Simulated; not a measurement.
# K3C4: from a guess to a relaxed structure, part 2 of 4

The task: take a trial cell of K3C4 to zero force and stress.

DFT PBE, scalar-relativistic, plane waves, PAW.

## (4) Rough relaxation on the coarse mesh

input.yaml

```yaml
crystal:
  lattice:
    - [5.69907349, 0.0, 0.0]
    - [-2.84953675, 4.93554242, 0.0]
    - [0.0, 0.0, 5.00574306]
  atoms:
    - { symbol: K, position: [0.5, 0.0, 0.0] }
    - { symbol: K, position: [0.0, 0.5, 0.0] }
    - { symbol: K, position: [0.5, 0.5, 0.0] }
    - { symbol: C, position: [0.33333333, 0.66666667, 0.73476147] }
    - { symbol: C, position: [0.33333333, 0.66666667, 0.26523853] }
    - { symbol: C, position: [0.66666667, 0.33333333, 0.26523853] }
    - { symbol: C, position: [0.66666667, 0.33333333, 0.73476147] }
basis:
  ecutwfc: 420
kpoints:
  mp_grid: { grid: [6, 6, 4] }
hamiltonian:
  xc: pbe
scf:
  occupations: { method: gaussian, width: 0.1 }
  lower_state_search: "off"
output:
  forces: true
  stress: true
  eigenvalues: true
relax:
  adjacent_minimum: "off"
  f_tol: 0.04
  max_steps: 70
  cell: { stress_tol: 0.4 }
```

Started as:

```console
$ dft run input.yaml --threads 1 --pin off --max-ram 2560MiB --backend cpu --events-out ev --progress --plain --runs-dir out
```

The log of the run:

```text
Warning: RAYON_NUM_THREADS=1 ignored (pool sized by the plan → 1); use --threads N
Engine: dft, x86_64-unknown-linux-gnu
Pseudopotentials: kind: paw
Pseudopotential: K, paw, valence charge 9, recommended cutoff 420 eV (normal), K.paw
Pseudopotential: C, paw, valence charge 4, recommended cutoff 420 eV (normal), C.paw
Functional definition: PBE
  parameter kappa = 0.804
  parameter beta = 0.06672455060314922
  exchange = pbe_x(kappa = kappa, mu = beta*pi^2/3)
  correlation = pbe_c(beta = beta)
Crystal: 7 atoms, lattice volume = 140.802 Å³
Basis set: ecut = 420 eV, 2813 PW (Γ), exchange–correlation on 80×80×72 points (8 copies of the dense FFT grid, shifted against one another)
Bands: 29, of which v1, the nominal top of the filled ones, is band 22 counted from 1 (21 counted from 0)
Symmetry: 24 space group operations
Space group: P6/mmm (ITA 191), of the structure as read, at distance tolerance 5.2e-5 Å
k-points: 21 of 144
Non-local potential: K, projectors of the file, l = 0: 3, l = 1: 2, l = 2: 2
Non-local potential: C, projectors of the file, l = 0: 2, l = 1: 2, l = 2: 1
PAW form: soft (Blöchl's): semilocal exchange-correlation on the pseudo side does not see the compensation charge
PAW one-centre angular grid: K, 110 points (default); XC on 64 Gauss nodes
PAW one-centre angular grid: C, 110 points (default); XC on 64 Gauss nodes
Initial density: superposition of atomic densities (neutral atoms: chi_scale 0, normalization atom), corrected by the library's trained network
Initial wavefunctions: pseudopotential atomic-orbital guess
Functional: x = pbe(κ = 0.804, μ = 0.2195149727645171), c = pbe(β = 0.06672455060314922)
SCF iter   1: F=—  HF=-5584.643873 eV  |F-HF|=—  |Δ(HF+E_count)|=         —  Δρ=2.18e-2  dr2=5.56e-1  ethr=1.77e-3  ⟨swp⟩=7.1  Hψ=2894  notcnv=0
preconditioner: auto → LDOS  [metal: Δε(μ)=0.039 eV  Ē_g=10.356 eV  σ=0.100 eV  W_gap=0.21  n_scr=26 (ndim 8)  ℏωp=19.0 eV  f_vac=0.181  D(μ)=3.35/eV (n_scr^D=20)  β→1.0]
SCF iter   2: F=—  HF=-5584.532593 eV  |F-HF|=—  |Δ(HF+E_count)|=   1.11e-1  Δρ=4.49e-3  dr2=2.88e-2  ethr=1.29e-3  ⟨swp⟩=2.4  Hψ=1083  notcnv=0  defer=38
SCF iter   3: F=—  HF=-5584.530719 eV  |F-HF|=—  |Δ(HF+E_count)|=   1.87e-3  Δρ=1.64e-3  dr2=2.96e-3  ethr=6.70e-5  ⟨swp⟩=2.7  Hψ=1070  notcnv=0  defer=38
SCF iter   4: F=—  HF=-5584.530655 eV  |F-HF|=—  |Δ(HF+E_count)|=   6.30e-5  Δρ=4.04e-4  dr2=2.36e-4  ethr=6.88e-6  ⟨swp⟩=2.6  Hψ=945  notcnv=0  defer=38
SCF iter   5: F=—  HF=-5584.530615 eV  |F-HF|=—  |Δ(HF+E_count)|=   4.09e-5  Δρ=1.05e-4  dr2=1.65e-5  ethr=5.49e-7  ⟨swp⟩=2.0  Hψ=882  notcnv=0  defer=38
SCF iter   6: F=—  HF=-5584.530605 eV  |F-HF|=—  |Δ(HF+E_count)|=   9.91e-6  Δρ=1.66e-5  dr2=3.93e-7  ethr=3.83e-8  ⟨swp⟩=2.1  Hψ=819  notcnv=0  defer=38
SCF iter   7: F=-5584.530605 eV  HF=-5584.530605 eV  |F-HF|=1.68e-8  |Δ(HF+E_count)|=   2.73e-7  Δρ=3.53e-6  dr2=1.73e-8  ethr=2.33e-10  ⟨swp⟩=9.7  Hψ=2715  notcnv=0
SCF 1 converged in 7 iterations: F = -5584.530605 eV  dr2 = 1.73e-8
relax step   1: F+E_penalty+E_count = -5584.53060496 eV  Δ(F+E_penalty+E_count) = +0.000e0 eV  max|allowed force component| = 6.803e0 eV/Å  Δτ_max = 0.0000 Å  P = +24.934 GPa  Ω = 140.802 Å³  (7 SCF iters, dr2 threshold 1.00e-7 eV, accepted)
Crystal: 7 atoms, lattice volume = 148.995 Å³
Basis set: ecut = 420 eV, 2873 PW (Γ), exchange–correlation on 80×80×72 points (8 copies of the dense FFT grid, shifted against one another)
Initial density: handed on by an earlier stage of this run
Initial wavefunctions: those handed on with the density
iter 1 solved again at ethr=6.51e-4 eV; its pass at ethr=3.10e-3 eV (dr2=2.80e-1 eV) is discarded
SCF iter   1: F=—  HF=-5594.055734 eV  |F-HF|=—  |Δ(HF+E_count)|=         —  Δρ=1.88e-2  dr2=2.81e-1  ethr=6.51e-4  ⟨swp⟩=1.0  Hψ=3663  notcnv=0
preconditioner: auto → LDOS  [metal: Δε(μ)=0.032 eV  Ē_g=11.113 eV  σ=0.100 eV  W_gap=0.18  n_scr=26 (ndim 8)  ℏωp=18.5 eV  f_vac=0.243  D(μ)=2.28/eV (n_scr^D=8)  β→1.0]
SCF iter   2: F=—  HF=-5594.021446 eV  |F-HF|=—  |Δ(HF+E_count)|=   3.43e-2  Δρ=4.78e-3  dr2=2.06e-2  ethr=6.51e-4  ⟨swp⟩=4.0  Hψ=1242  notcnv=0
SCF iter   3: F=—  HF=-5594.022377 eV  |F-HF|=—  |Δ(HF+E_count)|=   9.31e-4  Δρ=1.48e-3  dr2=2.48e-3  ethr=4.79e-5  ⟨swp⟩=2.0  Hψ=1219  notcnv=0
SCF iter   4: F=—  HF=-5594.022574 eV  |F-HF|=—  |Δ(HF+E_count)|=   1.97e-4  Δρ=3.88e-4  dr2=8.34e-5  ethr=5.78e-6  ⟨swp⟩=2.1  Hψ=1105  notcnv=0  defer=1
SCF iter   5: F=—  HF=-5594.022753 eV  |F-HF|=—  |Δ(HF+E_count)|=   1.79e-4  Δρ=9.38e-5  dr2=1.26e-5  ethr=1.94e-7  ⟨swp⟩=2.1  Hψ=924  notcnv=0  defer=1
SCF iter   6: F=-5594.022756 eV  HF=-5594.022755 eV  |F-HF|=9.98e-7  |Δ(HF+E_count)|=   1.47e-6  Δρ=2.56e-5  dr2=3.01e-7  ethr=1.63e-9  ⟨swp⟩=4.9  Hψ=2704  notcnv=0
SCF 2 converged in 6 iterations: F = -5594.022756 eV  dr2 = 3.01e-7
relax step   2: F+E_penalty+E_count = -5594.02275555 eV  Δ(F+E_penalty+E_count) = -9.492e0 eV  max|allowed force component| = 1.164e1 eV/Å  Δτ_max = 0.1996 Å  P = +14.858 GPa  Ω = 148.995 Å³  energy of the carried Pulay correction = -6.295e-3 eV  (6 SCF iters, dr2 threshold 7.00e-7 eV, accepted)
Crystal: 7 atoms, lattice volume = 152.321 Å³
Basis set: ecut = 420 eV, 2939 PW (Γ), exchange–correlation on 80×80×72 points (8 copies of the dense FFT grid, shifted against one another)
iter 1 solved again at ethr=1.94e-3 eV; its pass at ethr=3.10e-3 eV (dr2=8.33e-1 eV) is discarded
SCF iter   1: F=—  HF=-5604.001914 eV  |F-HF|=—  |Δ(HF+E_count)|=         —  Δρ=2.53e-2  dr2=8.40e-1  ethr=1.94e-3  ⟨swp⟩=1.0  Hψ=3440  notcnv=0
preconditioner: auto → LDOS  [metal: Δε(μ)=0.011 eV  Ē_g=11.936 eV  σ=0.100 eV  W_gap=0.06  n_scr=26 (ndim 8)  ℏωp=18.3 eV  f_vac=0.240  D(μ)=5.35/eV (n_scr^D=44)  β→1.0]
SCF iter   2: F=—  HF=-5603.729345 eV  |F-HF|=—  |Δ(HF+E_count)|=   2.73e-1  Δρ=9.17e-3  dr2=1.06e-1  ethr=1.94e-3  ⟨swp⟩=2.1  Hψ=927  notcnv=0
SCF iter   3: F=—  HF=-5603.729660 eV  |F-HF|=—  |Δ(HF+E_count)|=   3.15e-4  Δρ=3.74e-3  dr2=1.90e-2  ethr=2.46e-4  ⟨swp⟩=3.0  Hψ=1213  notcnv=0
SCF iter   4: F=—  HF=-5603.726708 eV  |F-HF|=—  |Δ(HF+E_count)|=   2.95e-3  Δρ=1.33e-3  dr2=1.01e-3  ethr=4.41e-5  ⟨swp⟩=2.0  Hψ=936  notcnv=0
SCF iter   5: F=—  HF=-5603.727052 eV  |F-HF|=—  |Δ(HF+E_count)|=   3.44e-4  Δρ=4.59e-4  dr2=1.28e-4  ethr=2.34e-6  ⟨swp⟩=2.0  Hψ=1102  notcnv=0
SCF iter   6: F=—  HF=-5603.727447 eV  |F-HF|=—  |Δ(HF+E_count)|=   3.94e-4  Δρ=1.65e-4  dr2=1.42e-5  ethr=2.98e-7  ⟨swp⟩=2.0  Hψ=881  notcnv=0
SCF iter   7: F=-5603.727494 eV  HF=-5603.727493 eV  |F-HF|=9.37e-7  |Δ(HF+E_count)|=   4.63e-5  Δρ=2.41e-5  dr2=4.91e-7  ethr=1.63e-9  ⟨swp⟩=4.7  Hψ=2878  notcnv=0
SCF 3 converged in 7 iterations: F = -5603.727494 eV  dr2 = 4.91e-7
relax step   3: F+E_penalty+E_count = -5603.72749388 eV  Δ(F+E_penalty+E_count) = -9.705e0 eV  max|allowed force component| = 1.148e1 eV/Å  Δτ_max = 0.1950 Å  P = +8.701 GPa  Ω = 152.321 Å³  energy of the carried Pulay correction = -8.750e-3 eV  (7 SCF iters, dr2 threshold 7.00e-7 eV, accepted)
[... from here on, the SCF cycles and remarks between the steps are left out ...]
relax step   4: F+E_penalty+E_count = -5606.72632829 eV  Δ(F+E_penalty+E_count) = -2.999e0 eV  max|allowed force component| = 1.264e1 eV/Å  Δτ_max = 0.1950 Å  P = +22.647 GPa  Ω = 153.527 Å³  energy of the carried Pulay correction = -9.627e-3 eV  (8 SCF iters, dr2 threshold 7.00e-7 eV, accepted)
relax step   5: F+E_penalty+E_count = -5608.29566169 eV  Δ(F+E_penalty+E_count) = -1.569e0 eV  max|allowed force component| = 6.011e0 eV/Å  Δτ_max = 0.0973 Å  P = +6.385 GPa  Ω = 166.893 Å³  energy of the carried Pulay correction = -1.888e-2 eV  (8 SCF iters, dr2 threshold 7.00e-7 eV, accepted)
relax step   6: F+E_penalty+E_count = -5609.42411365 eV  Δ(F+E_penalty+E_count) = -1.128e0 eV  max|allowed force component| = 3.210e0 eV/Å  Δτ_max = 0.0268 Å  P = +4.950 GPa  Ω = 179.397 Å³  energy of the carried Pulay correction = -2.685e-2 eV  (7 SCF iters, dr2 threshold 7.00e-7 eV, accepted)
relax step   7: F+E_penalty+E_count = -5610.15100052 eV  Δ(F+E_penalty+E_count) = -7.269e-1 eV  max|allowed force component| = 9.957e-1 eV/Å  Δτ_max = 0.0351 Å  P = +3.723 GPa  Ω = 197.822 Å³  energy of the carried Pulay correction = -3.755e-2 eV  (8 SCF iters, dr2 threshold 7.00e-7 eV, accepted)
relax step   8: F+E_penalty+E_count = -5610.39829924 eV  Δ(F+E_penalty+E_count) = -2.473e-1 eV  max|allowed force component| = 7.287e-1 eV/Å  Δτ_max = 0.0062 Å  P = +1.346 GPa  Ω = 213.344 Å³  energy of the carried Pulay correction = -4.571e-2 eV  (8 SCF iters, dr2 threshold 7.00e-7 eV, accepted)
relax step   9: F+E_penalty+E_count = -5610.44471257 eV  Δ(F+E_penalty+E_count) = -4.641e-2 eV  max|allowed force component| = 5.159e-2 eV/Å  Δτ_max = 0.0129 Å  P = -0.099 GPa  Ω = 221.902 Å³  energy of the carried Pulay correction = -4.993e-2 eV  (8 SCF iters, dr2 threshold 7.00e-7 eV, accepted)
relax step  10: F+E_penalty+E_count = -5610.44583235 eV  Δ(F+E_penalty+E_count) = -1.120e-3 eV  max|allowed force component| = 1.739e-2 eV/Å  Δτ_max = 0.0026 Å  P = -0.039 GPa  Ω = 221.425 Å³  energy of the carried Pulay correction = -4.970e-2 eV  (5 SCF iters, dr2 threshold 1.66e-7 eV, accepted)
relax step  11: F+E_penalty+E_count = -5611.17288097 eV  Δ(F+E_penalty+E_count) = -7.270e-1 eV  max|allowed force component| = 1.982e-1 eV/Å  Δτ_max = 0.0000 Å  P = +2.450 GPa  Ω = 221.425 Å³  stress off target by 3.54e0 GPa  SCF on the basis re-selected at this cell (its energy is not comparable with the rows above)  (9 SCF iters)
relax step  12: F+E_penalty+E_count = -5611.48787356 eV  Δ(F+E_penalty+E_count) = -3.150e-1 eV  max|allowed force component| = 3.313e-2 eV/Å  Δτ_max = 0.0146 Å  P = +1.862 GPa  Ω = 233.835 Å³  energy of the carried Pulay correction = -9.297e-3 eV  (6 SCF iters, dr2 threshold 7.00e-7 eV, accepted)
relax step  13: F+E_penalty+E_count = -5611.69397966 eV  Δ(F+E_penalty+E_count) = -2.061e-1 eV  max|allowed force component| = 6.599e-3 eV/Å  Δτ_max = 0.0106 Å  P = +0.964 GPa  Ω = 248.409 Å³  energy of the carried Pulay correction = -2.505e-2 eV  (6 SCF iters, dr2 threshold 7.00e-7 eV, accepted)
relax step  14: F+E_penalty+E_count = -5611.78278397 eV  Δ(F+E_penalty+E_count) = -8.880e-2 eV  max|allowed force component| = 5.814e-2 eV/Å  Δτ_max = 0.0141 Å  P = +0.243 GPa  Ω = 261.744 Å³  energy of the carried Pulay correction = -4.181e-2 eV  (6 SCF iters, dr2 threshold 7.00e-7 eV, accepted)
relax step  15: F+E_penalty+E_count = -5611.78596667 eV  Δ(F+E_penalty+E_count) = -3.183e-3 eV  max|allowed force component| = 9.445e-3 eV/Å  Δτ_max = 0.0066 Å  P = +0.012 GPa  Ω = 265.811 Å³  energy of the carried Pulay correction = -4.670e-2 eV  (5 SCF iters, dr2 threshold 2.11e-7 eV, accepted)
relax step  16: F+E_penalty+E_count = -5611.88826356 eV  Δ(F+E_penalty+E_count) = -1.023e-1 eV  max|allowed force component| = 2.291e-2 eV/Å  Δτ_max = 0.0000 Å  P = +0.278 GPa  Ω = 265.811 Å³  stress off target by 4.49e-1 GPa  SCF on the basis re-selected at this cell (its energy is not comparable with the rows above)  (6 SCF iters)
relax step  17: F+E_penalty+E_count = -5611.89869015 eV  Δ(F+E_penalty+E_count) = -1.043e-2 eV  max|allowed force component| = 1.163e-2 eV/Å  Δτ_max = 0.0055 Å  P = +0.103 GPa  Ω = 270.918 Å³  energy of the carried Pulay correction = -2.779e-3 eV  (5 SCF iters, dr2 threshold 5.04e-7 eV, accepted)
iter 1 solved again at ethr=3.50e-8 eV; its pass at ethr=3.10e-3 eV (dr2=1.51e-5 eV) is discarded
SCF iter   1: F=—  HF=-5611.901552 eV  |F-HF|=—  |Δ(HF+E_count)|=         —  Δρ=5.39e-5  dr2=1.24e-6  ethr=3.50e-8  ⟨swp⟩=4.3  Hψ=4863  notcnv=0
preconditioner: auto → Resta (q_TF=auto, 2.008 Å⁻¹)  ε∞=2.2  [insulator: Δε(μ)=0.429 eV  Ē_g=12.457 eV  σ=0.100 eV  W_gap=1.00  n_scr=32 (ndim 8)  ℏωp=13.7 eV  f_vac=0.401  D(μ)=0.02/eV (n_scr^D=0)  ε∞_Penn≈2.2  vacuum switching on, ρ_ref=1.1e-2 e/Å³]
SCF iter   2: F=—  HF=-5611.901738 eV  |F-HF|=—  |Δ(HF+E_count)|=   1.86e-4  Δρ=2.75e-5  dr2=2.71e-7  ethr=2.88e-9  ⟨swp⟩=2.0  Hψ=805  notcnv=0
SCF iter   3: F=—  HF=-5611.901741 eV  |F-HF|=—  |Δ(HF+E_count)|=   3.58e-6  Δρ=4.43e-6  dr2=1.19e-8  ethr=6.31e-10  ⟨swp⟩=2.0  Hψ=941  notcnv=0
SCF iter   4: F=-5611.901741 eV  HF=-5611.901741 eV  |F-HF|=1.24e-9  |Δ(HF+E_count)|=   1.38e-7  Δρ=4.02e-7  dr2=2.71e-10  ethr=1.04e-11  ⟨swp⟩=7.3  Hψ=2657  notcnv=0
SCF 18 converged in 4 iterations: F = -5611.901741 eV  dr2 = 2.71e-10
relax step  18: F+E_penalty+E_count = -5611.90174124 eV  Δ(F+E_penalty+E_count) = -3.051e-3 eV  max|allowed force component| = 1.241e-2 eV/Å  Δτ_max = 0.0000 Å  P = +0.105 GPa  Ω = 270.918 Å³  stress off target by 1.58e-1 GPa  SCF on the basis re-selected at this cell (its energy is not comparable with the rows above)  (4 SCF iters)
basis re-selected at this cell: Δ(F+E_penalty+E_count) = -3.051e-3 eV, ΔP = +0.002 GPa vs the last step (what re-selecting the basis moved, of the pressure what is left beyond the Pulay correction that the steps carried, after the strain that the cell walked since its last selection, with what the two solves' SCF thresholds leave and, on support functions, any second-order correction that the steps lacked; it is no measure of the basis error at this ecutwfc). This SCF's stress stands 1.58e-1 GPa from its target on what of the cell is left free (relax.cell.stress_tol is 4.00e-1 GPa) and its largest allowed force component is 1.24e-2 eV/Å (relax.f_tol is 4.00e-2 eV/Å): within both
SCF converged after 4 iterations
Free energy (F): -5611.901741 eV
Harris-Foulkes:  -5611.901741 eV  (|F-HF|=1.24e-9)
Internal energy: -5611.901655 eV  (E = F + TS)
E sigma→0 (E₀):  -5611.901698 eV
Entropy (-TS):   -0.000086 eV (-0.012 meV/atom)
Fermi energy:    -0.164371 eV
--- Per-component energies (eV) ---
  E_band       = -477.980050
  E_kinetic    = 1099.574631
  E_local      = -3714.380373  (includes V_loc(G=0)·N_el)
  E_nonlocal   = 151.363970
  E_hartree    = 1409.902114
  E_xc         = -591.984909
  E_vxc        = -724.488296  (∫ρ·V_xc dr)
  E_paw        = -2739.845780  (= ΣΔE_a)
  E_vpaw       = -109.854598  (= ΣTr[D̂ρ^β])
  E_aug_tail   = 0.000014  (compensation charges beyond the density's cutoff)
  E_ewald      = -1226.531322
  E_smearing   = -0.000086  (= −TS)
  E_closure    = -0.000000  (closes the sum)
  Σ components = -5611.901741   (vs F -5611.901741, Δ=0.00e0)
--- Forces (eV/Å), atoms counted from 1 ---
  atom   1  K      0.00000000     0.00000000     0.00000000
  atom   2  K     -0.00000000     0.00000000    -0.00000000
  atom   3  K      0.00000000    -0.00000000     0.00000000
  atom   4  C     -0.00000000    -0.00000000    -0.01240520
  atom   5  C      0.00000000     0.00000000     0.01240520
  atom   6  C      0.00000000     0.00000000     0.01240520
  atom   7  C     -0.00000000    -0.00000000    -0.01240520
  max |Σ_I F_I| component: 1.73e-18 eV/Å
--- Stress (GPa, compression-positive) ---
        0.158212       0.000000       0.000000
        0.000000       0.158212       0.000000
        0.000000       0.000000      -0.002013
  P = ⅓ Tr σ = 0.1048 GPa (1.048 kbar)
--- Band table (eV; the first three rows and the last of 21) ---
  k-point 0: bands = ["-29.2871", "-29.2754", "-29.2754", "-13.0485", "-12.9662", "-12.9662", "-12.8990", "-12.7679", "-12.7309", "-12.7309", "-12.6300", "-12.6300", "-11.9868", "-11.6708", "-2.7623", "-2.4948", "-1.6308", "-1.4621", "-1.4621", "-1.0157", "-1.0157", "-0.8986", "2.4211", "4.6935", "4.6935", "5.0629", "5.0629", "5.5040", "5.5040"]
  k-point 1: bands = ["-29.2860", "-29.2744", "-29.2744", "-12.9631", "-12.9631", "-12.9540", "-12.8971", "-12.8922", "-12.7573", "-12.7573", "-12.6254", "-12.6254", "-11.8368", "-11.7880", "-3.4110", "-3.0671", "-1.2683", "-1.2683", "-1.0703", "-1.0703", "-0.4797", "-0.3926", "2.8591", "4.5313", "4.5313", "4.6977", "4.6977", "5.3466", "5.3466"]
  k-point 2: bands = ["-29.2849", "-29.2734", "-29.2734", "-12.9896", "-12.9600", "-12.9600", "-12.8953", "-12.8361", "-12.7834", "-12.7834", "-12.6207", "-12.6207", "-11.9289", "-11.7124", "-3.8888", "-3.2855", "-1.1244", "-1.1244", "-1.0506", "-1.0506", "0.0366", "0.2744", "3.7425", "3.8551", "3.8551", "4.5447", "4.8292", "4.8292", "5.4701"]
  k-point 20: bands = ["-29.2792", "-29.2792", "-29.2734", "-12.9549", "-12.9273", "-12.9273", "-12.8970", "-12.8970", "-12.7834", "-12.7310", "-12.7310", "-12.6265", "-11.8101", "-11.8101", "-3.5919", "-3.5919", "-1.1217", "-1.0921", "-1.0921", "-1.0598", "0.1597", "0.1597", "3.5822", "4.1203", "4.1203", "4.6208", "4.7409", "5.4761", "5.7308"]
--- Relaxed structure (15 steps of the walk, 15 accepted, 3 SCFs on fresh bases) ---
  F+E_penalty+E_count = -5611.90174124 eV   max|allowed force component| = 1.241e-2 eV/Å   (the final SCF, on the basis selected at the relaxed cell)
  cell:  # Å, volume = 270.9177 Å³
    - [8.28252429427993, 4.195346466237511e-9, 2.6724187981417467e-33]
    - [-4.141262150773242, 7.1728764442105275, -2.386817277084662e-33]
    - [3.860692709429698e-33, -6.177108335087512e-35, 4.560173340849816]
  atoms:
    - { symbol: K, position: [0.5, 1.0339757656912846e-25, 9.90133278735482e-20] }
    - { symbol: K, position: [-4.572626080634197e-53, 0.5000000000000001, 9.901332787354776e-20] }
    - { symbol: K, position: [0.5, 0.5000000000000001, 9.901332787354723e-20] }
    - { symbol: C, position: [0.3333333333333334, 0.6666666666666669, 0.6386670225816135] }
    - { symbol: C, position: [0.3333333333333334, 0.6666666666666669, 0.36133297741838677] }
    - { symbol: C, position: [0.6666666666666667, 0.33333333333333354, 0.3613329774183868] }
    - { symbol: C, position: [0.6666666666666667, 0.33333333333333354, 0.6386670225816135] }
```

Run time: 2.3 min. Hardware: 1 thread of Intel Xeon Platinum 8488C (Sapphire Rapids), shared host; peak memory 0.55 GiB.

Step by step:

| step | E - E(step 1) (eV/cell) | largest force component (eV/Å) | pressure (GPa) | volume (Å³) |
| --- | --- | --- | --- | --- |
| 1 | 0.0000 | 6.8032 | 24.93 | 140.80 |
| 2 | -9.4922 | 11.6378 | 14.86 | 148.99 |
| 3 | -19.1969 | 11.4764 | 8.70 | 152.32 |
| 4 | -22.1957 | 12.6404 | 22.65 | 153.53 |
| 5 | -23.7651 | 6.0114 | 6.39 | 166.89 |
| 6 | -24.8935 | 3.2098 | 4.95 | 179.40 |
| 7 | -25.6204 | 0.9957 | 3.72 | 197.82 |
| 8 | -25.8677 | 0.7287 | 1.35 | 213.34 |
| 9 | -25.9141 | 0.0516 | -0.10 | 221.90 |
| 10 | -25.9152 | 0.0174 | -0.04 | 221.42 |
| 11 | -26.6423 | 0.1982 | 2.45 | 221.42 |
| 12 | -26.9573 | 0.0331 | 1.86 | 233.83 |
| 13 | -27.1634 | 0.0066 | 0.96 | 248.41 |
| 14 | -27.2522 | 0.0581 | 0.24 | 261.74 |
| 15 | -27.2554 | 0.0094 | 0.01 | 265.81 |
| 16 | -27.3577 | 0.0229 | 0.28 | 265.81 |
| 17 | -27.3681 | 0.0116 | 0.10 | 270.92 |
| 18 | -27.3711 | 0.0124 | 0.10 | 270.92 |

Step 1 is the start. Steps 11, 16, 18 each repeat the geometry before them on a plane-wave basis chosen anew, so the energy can jump there without any move.

|  | before | after | change |
| --- | --- | --- | --- |
| a (Å) | 5.699 | 8.283 | +45.3 % |
| b (Å) | 5.699 | 8.283 | +45.3 % |
| c (Å) | 5.006 | 4.560 | -8.9 % |
| volume (Å³/atom) | 20.11 | 38.70 | +92.4 % |
| shortest distance (Å) | 2.114 | 1.265 | -40.2 % |
| space group (0.01 Å) | P6/mmm | P6/mmm | same |

The run keeps the 24 symmetry operations of the start, so it could not have lowered the symmetry.

## (5) Spin check on a coarse mesh

input.yaml

```yaml
crystal:
  lattice:
    - [8.2825242943, 0.0, 0.0]
    - [-4.1412621471, 7.1728764463, 0.0]
    - [0.0, 0.0, 4.5601733408]
  atoms:
    - { symbol: K, position: [0.5, 0.0, 0.0] }
    - { symbol: K, position: [0.0, 0.5, 0.0] }
    - { symbol: K, position: [0.5, 0.5, 0.0] }
    - { symbol: C, position: [0.3333333333, 0.6666666667, 0.6386670226], spin: 1.0 }
    - { symbol: C, position: [0.3333333333, 0.6666666667, 0.3613329774], spin: 1.0 }
    - { symbol: C, position: [0.6666666667, 0.3333333333, 0.3613329774], spin: 1.0 }
    - { symbol: C, position: [0.6666666667, 0.3333333333, 0.6386670226], spin: 1.0 }
basis:
  ecutwfc: 420
kpoints:
  mp_grid: { grid: [3, 3, 4] }
hamiltonian:
  xc: pbe
scf:
  occupations: { method: gaussian, width: 0.1 }
  lower_state_search: "off"
output:
  forces: true
  stress: true
  eigenvalues: true
  populations: true
magnetization:
  spin_polarized: true
```

Started as:

```console
$ dft run input.yaml --threads 1 --pin off --max-ram 2560MiB --backend cpu --events-out ev --progress --plain --runs-dir out
```

The log of the run, cut to the lines that bear on the results:

```text
[...]
SCF converged after 34 iterations
Magnetization: 0.0000 μB (21.5000 up, 21.5000 down)
Absolute magnetization: 0.0000 μB (∫|ρ↑−ρ↓|, with the PAW one-centre terms)
Spin contamination: 0.0000 ħ² per cell (⟨S²⟩ above its minimum at these occupations)
[...]
Free energy (F): -5611.901842 eV
[...]
E sigma→0 (E₀):  -5611.901798 eV
Entropy (-TS):   -0.000088 eV (-0.013 meV/atom)
Fermi energy:    -0.164856 eV
[...]
        0.000000       0.000000      -0.002036
  P = ⅓ Tr σ = 0.1049 GPa (1.049 kbar)
--- Band table (eV; the first three rows and the last of 18) ---
[...]
--- Löwdin populations: 7 sites ---
  site symbol       q [e]    m [muB]
     0      K      8.2145    -0.0000
     1      K      8.2145    -0.0000
     2      K      8.2145    -0.0000
     3      C      4.5346     0.0000
     4      C      4.5346     0.0000
     5      C      4.5346     0.0000
     6      C      4.5346     0.0000
  spilling = 0.005071 (of n_electrons = 43.000000)
```

Run time: 29 s. Hardware: 1 thread of Intel Xeon Platinum 8488C (Sapphire Rapids), shared host; peak memory 0.57 GiB.

Per atom:

| atom | Löwdin electrons |
| --- | --- |
| K1 | 8.21 |
| K2 | 8.21 |
| K3 | 8.21 |
| C4 | 4.53 |
| C5 | 4.53 |
| C6 | 4.53 |
| C7 | 4.53 |

The Löwdin counts miss 0.22 of the 43 electrons, which the atomic orbitals do not span, so they are no charges.

The same cell is solved with trial moments on C. The largest site moment that stays is 0.00 μB and the cell's total 0.00 μB. The workflow keeps spin only above 0.25 μB on a site, so the next run goes without spin.

(Part 2 of 4 ends here.)
